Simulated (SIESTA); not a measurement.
Input of a SIESTA 5.4.2 run:

File TiSe.fdf:

```
SystemName                      TiSe
SystemLabel                     TiSe
NumberOfSpecies                 2
NumberOfAtoms                   4
%block ChemicalSpeciesLabel
  1  34 Se
  2  22 Ti
%endblock ChemicalSpeciesLabel

LatticeConstant                 1.0 Ang
%block LatticeVectors
     3.5590000000     0.0000000000     0.0000000000
    -1.7795000000     3.0821844121     0.0000000000
     0.0000000000     0.0000000000     6.2200000000
%endblock LatticeVectors
AtomicCoordinatesFormat         Fractional
%block AtomicCoordinatesAndAtomicSpecies
     0.6666666667     0.3333333333     0.7500000000  1  Se
     0.3333333333     0.6666666667     0.2500000000  1  Se
     0.0000000000     0.0000000000     0.5000000000  2  Ti
     0.0000000000     0.0000000000     0.0000000000  2  Ti
%endblock AtomicCoordinatesAndAtomicSpecies

%block kgrid.MonkhorstPack
    9   0   0  0.0
    0   9   0  0.0
    0   0   5  0.0
%endblock kgrid.MonkhorstPack
XC.Functional                   GGA
XC.Authors                      PBEsol
PAO.BasisSize                   DZP
PAO.EnergyShift                 0.003 Ry
Mesh.Cutoff                     800 Ry
OccupationFunction              FD
ElectronicTemperature           0.05 eV
MaxSCFIterations                120
SCF.MustConverge                false
SCF.Mixer.Method                Pulay
SCF.Mixer.Weight                0.25
SCF.Mixer.History               8
SCF.DM.Tolerance                5.0e-05
SCF.H.Tolerance                 1.0e-03 eV
WriteForces                     true
Charge.Mulliken                 end
Charge.Hirshfeld                end
Charge.Voronoi                  end
SaveRho                         true
SaveElectrostaticPotential      true
%block PAO.Basis
  Se 4
  n=4 0 2
    5.129 0.000
  n=4 1 2
    6.708 0.000
  n=3 2 2
    2.662 0.000
  n=4 2 1
    6.708
  Ti 5
  n=3 0 2
    3.151 0.000
  n=4 0 2
    8.703 0.000
  n=3 1 2
    3.568 0.000
  n=4 1 1
    8.703
  n=3 2 2
    6.267 0.000
%endblock PAO.Basis
```

Potentials or basis: PseudoDojo 0.4 standard (PBEsol files), DZP (energy shift 0.003 Ry; two zetas on semicore shells).

Run with:

```console
$ siesta TiSe.fdf > TiSe.out 2>&1
```

Predict the Voronoi charges.

Se -0.06; Ti +0.06 e.

What does it give for the Hirshfeld charges?

Se -0.04; Ti +0.04 e.

Estimate the band gap on the k mesh.

none (metal or under the smearing width).

Predict the pressure.

2.2 GPa.

Stress tensor (GPa, compression positive):
```
-1.16 -0.01  0.00
-0.01 -1.17  0.00
 0.00  0.00  8.93
```

Caveat: the basis of atomic orbitals isn't converged, which shifts pressures, moduli and gaps.

The PBEsol single point behind this (4 atoms in its input) took 2 min (wall time) on one thread of Arm Neoverse V1. The host was shared with other jobs.
